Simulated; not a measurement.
**BrF (bromine fluoride): wB97M-V/STO-3G**

Aim: the electronic atomisation energy of BrF (bromine fluoride) at wB97M-V/STO-3G, from 3 runs. 

The calculation is run with an electronic-structure code.

50 further runs of the same task are left out: 8 that didn't finish, 42 set aside as unsound or not needed.

**1. The structure to begin with**

BrF: 2 atoms, total charge 0, spin state singlet. SMILES: `FBr`. The coordinates come from a GFN2-xTB relaxation.

Bond lengths: F1–Br2 1.800 Å.

**2. The energy at wB97M-V/STO-3G**

job.yaml

```yaml
crystal:
  periodic: [false, false, false]
  atoms:
    - {symbol: F, position_ang: [0.000000, 0.000000, 0.000000]}
    - {symbol: Br, position_ang: [0.000000, 0.000000, 1.799940]}
basis:
  gaussian:
    orbitals: STO-3G
hamiltonian:
  xc: {name: wB97M-V}
accuracy: high
```

Run with:

```
dft run job.yaml --threads 1 --pin off --max-ram 2610MiB --events-out events.jsonl --progress --plain --runs-dir runs
```

The log of the run:

```text
Warning: RAYON_NUM_THREADS=1 ignored (pool sized by the plan → 1); use --threads N
Functional definition: wB97M-V
  name "wB97M-V"
  parameter omega = 0.3/bohr
  parameter cx = 0.15
  parameter cx01 = 1.007
  parameter cx10 = 0.259
  parameter css00 = 0.443
  parameter css04 = -1.437
  parameter css10 = -4.535
  parameter css20 = -3.390
  parameter css43 = 4.278
  parameter cos00 = 1.000
  parameter cos10 = 1.358
  parameter cos20 = 2.924
  parameter cos21 = -8.812
  parameter cos60 = -1.390
  parameter cos61 = 9.142
  parameter b = 6.0
  parameter c = 0.01
  gx(w, u) = 1 - cx + cx01*u + cx10*w
  gss(w, u) = css00 + css04*u^4 + css10*w + css20*w^2 + css43*w^4*u^3
  gos(w, u) = cos00 + cos10*w + (cos20 + cos21*u)*w^2 + (cos60 + cos61*u)*w^6
  exchange = spin_sum(e_x_unif_sr(omega)*gx(b97_w, b97_u_x)) + cx*exact_x_sr(omega) + exact_x_lr(omega)
  correlation = spin_sum(e_c_pw_mod_same_spin*gss(b97_w, b97_u_same))
      + integral(e_c_pw_mod_opposite_spin*gos(b97_w_opposite, b97_u_opposite)) + vv10(b, c)
294 factors; integrals over basis functions are off by at most 2.4e-8 eV
86 factors; integrals over basis functions are off by at most 1.1e-9 eV
mean field evaluation 1: about -71958.5660 eV, gradient 7.1e0 eV
mean field evaluation 2: about -71958.7763 eV, gradient 1.1e0 eV
mean field evaluation 4: about -71958.7820 eV, gradient 2.6e-2 eV
mean field evaluation 8: about -71958.7821 eV, gradient 1.6e-4 eV
mean field -71958.78211876 eV, -2644.4364674502 hartree, gradient 1.3e-8 eV, S^2 0.000000; 0 other end points of the search recorded, 0 dependent functions left out
reference -71958.78211985 eV, -2644.4364674901 hartree; 22, 22 occupied and 1, 1 virtual orbitals, 294 factors
Total energy: -71958.78211985 eV, -2644.4364674901 hartree
```

It took 9 s on 1 thread of Arm Neoverse V1, shared host; peak memory 0.21 GiB.

**3. The Br atom at the same level**

molecule.yaml

```yaml
crystal:
  periodic: [false, false, false]
  atoms:
    - {symbol: Br, position_ang: [0.000000, 0.000000, 0.000000]}
basis:
  gaussian:
    orbitals: STO-3G
magnetization:
  spin_polarized: true
  initial_magnetization: 1
hamiltonian:
  xc: {name: wB97M-V}
accuracy: high
```

Run the same way, it converges to -2546.04554 Eh (log not shown).

**4. The F atom**

in.yaml

```yaml
crystal:
  periodic: [false, false, false]
  atoms:
    - {symbol: F, position_ang: [0.000000, 0.000000, 0.000000]}
basis:
  gaussian: {orbitals: STO-3G}
magnetization: {spin_polarized: true, initial_magnetization: 1}
hamiltonian: {xc: {name: wB97M-V}}
accuracy: high
```

Run the same way, it converges to -98.28239 Eh (log not shown).

**5. Summary of results**

Level: wB97M-V/STO-3G.

```
                     quantity           value
       molecule: total energy  -2644.43647 Eh
        Br atom: total energy  -2546.04554 Eh
                Br atom: ⟨S²⟩           0.750
         F atom: total energy    -98.28239 Eh
                 F atom: ⟨S²⟩           0.750
electronic atomisation energy        2.953 eV
```

What this shows: Taking the molecule apart into free atoms costs 2.95 eV (285 kJ/mol), before zero-point energy and without spin-orbit coupling. In a minimal basis such a difference can be off by several eV, whatever the method.
